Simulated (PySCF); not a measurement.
# MP2/def2-SVP run of C2H6ClNSi (SMILES C=CN[SiH2]Cl)

Aim: the vertical ionisation energy of C2H6ClNSi at MP2/def2-SVP, from 2 runs. 

The results are computed with PySCF 2.14.0.

### 1 Starting point

C2H6ClNSi has 11 atoms, charge 0, and is taken as a singlet. SMILES: `C=CN[SiH2]Cl`. The coordinates come from a PBE0-D4/def2-TZVP relaxation. This is one conformer, not always the lowest.

Bond lengths: C1–C2 1.330 Å, C2–N3 1.387 Å, N3–Si4 1.712 Å, Si4–Cl5 2.062 Å, C1–H6 1.080 Å, C1–H7 1.085 Å, C2–H8 1.087 Å, N3–H9 1.010 Å, Si4–H10 1.477 Å, Si4–H11 1.478 Å. Some angles: C1–C2–N3 126.2°, C2–N3–Si4 125.4°, N3–Si4–Cl5 114.0°, C1–C2–H8 120.0°, N3–C2–H8 113.8°, C2–C1–H6 120.2°, C2–C1–H7 122.0°, C2–N3–H9 114.3°, Si4–N3–H9 119.0°, N3–Si4–H10 107.6°.

### 2 The energy at MP2/def2-SVP

calc.py reads:

```python
from pyscf import gto, scf, mp

system = gto.Mole()
system.atom = '''
C        0.281900       2.050400       0.644700
C       -0.164600       0.953500       0.039600
N        0.494200      -0.264700      -0.038900
Si      -0.196000      -1.732800      -0.584600
Cl      -1.342800      -2.696800       0.832700
H       -0.304700       2.957600       0.626700
H        1.232900       2.073400       1.165800
H       -1.124900       0.965800      -0.469700
H        1.379100      -0.290600       0.446900
H        0.911900      -2.646300      -0.931400
H       -1.101500      -1.426300      -1.711300
'''
system.verbose = 3
system.basis = 'def2-svp'
system.charge = 0
system.max_memory = 1860
system.build()

calc0 = scf.RHF(system)
calc0.conv_tol = 1e-10
calc0.kernel()
if not calc0.converged:
    calc0 = calc0.newton().run(calc0.mo_coeff, calc0.mo_occ)

pt = mp.MP2(calc0, frozen=13).run()
etot = pt.e_tot
print('E(%s) = %.9f' % ('MP2', etot))
```

Launch:

```
$ OMP_NUM_THREADS=1 python calc.py
```

The program printed:

```text
converged SCF energy = -881.832876687694
E(RMP2) = -882.4941889921  E_corr = -0.66131230440582
E(SCS-RMP2) = -882.488850945081  E_corr = -0.655974257386108
E(MP2) = -882.494188992
```

It took 4.2 s on 1 thread of Intel Xeon Platinum 8259CL at 2.50GHz (Skylake/Cascade Lake), shared host; peak memory 0.31 GiB.

### 3 The doublet cation, same level

input.py reads:

```python
from pyscf import gto, scf, mp

system = gto.M(
    atom='''
C      0.532714     3.874694     1.218306
C     -0.311049     1.801854     0.074833
N      0.933903    -0.500211    -0.073510
Si    -0.370386    -3.274517    -1.104734
Cl    -2.537524    -5.096213     1.573575
H     -0.575800     5.589054     1.184291
H      2.329843     3.918158     2.203043
H     -2.125753     1.825097    -0.887604
H      2.606121    -0.549154     0.844519
H      1.723241    -5.000782    -1.760091
H     -2.081533    -2.695316    -3.233888
''',
    charge=1,
    basis='def2-svp',
    spin=1,
    max_memory=1860,
    unit='bohr',
    verbose=3,
)

hf = scf.UHF(system)
hf.conv_tol = 1e-10
hf.kernel()
if not hf.converged:
    hf = hf.newton().run(hf.mo_coeff, hf.mo_occ)

pt = mp.MP2(hf, frozen=13).run()
e_final = pt.e_tot
print('Final energy', e_final)
```

Launch:

```
$ OMP_NUM_THREADS=1 python input.py
```

The program printed:

```text
converged SCF energy = -881.558169274417  <S^2> = 0.83078034  2S+1 = 2.0792117
E(UMP2) = -882.180594581329  E_corr = -0.622425306911986
E(SCS-UMP2) = -882.175622479402  E_corr = -0.617453204984273
Final energy -882.1805945813294
```

Wall time 7.2 s (1 thread of Intel Xeon Platinum 8259CL at 2.50GHz (Skylake/Cascade Lake), shared host); peak memory 0.33 GiB.

### 4 Results

At MP2/def2-SVP, 13 core orbitals frozen:

| quantity | value |
| --- | --- |
| singlet C2H6ClNSi: total energy | -882.49419 Eh |
| singlet C2H6ClNSi: dipole moment (Hartree–Fock density) | 1.57 D |
| singlet C2H6ClNSi: HOMO energy (Hartree–Fock orbitals) | -8.94 eV |
| singlet C2H6ClNSi: LUMO energy (Hartree–Fock orbitals) | 4.36 eV |
| singlet C2H6ClNSi: HOMO–LUMO gap (Hartree–Fock orbitals) | 13.30 eV |
| singlet C2H6ClNSi: correlation energy (13 core orbitals frozen) | -661.3 mEh |
| doublet cation: total energy | -882.18059 Eh |
| doublet cation: HOMO energy (Hartree–Fock orbitals) (highest over α and β) | -16.28 eV |
| doublet cation: LUMO energy (Hartree–Fock orbitals) (lowest over α and β) | -6.15 eV |
| doublet cation: correlation energy (13 core orbitals frozen) | -622.4 mEh |
| doublet cation: ⟨S²⟩ of the reference determinant | 0.831 |
| vertical ionisation energy (to the doublet cation) | 8.533 eV |

**Reading.** The vertical ionisation energy comes to 8.53 eV (197 kcal/mol). Mulliken charges (doublet cation) of the mean-field density run from -0.37 on N3 to +0.86 on Si4; they depend strongly on the basis.
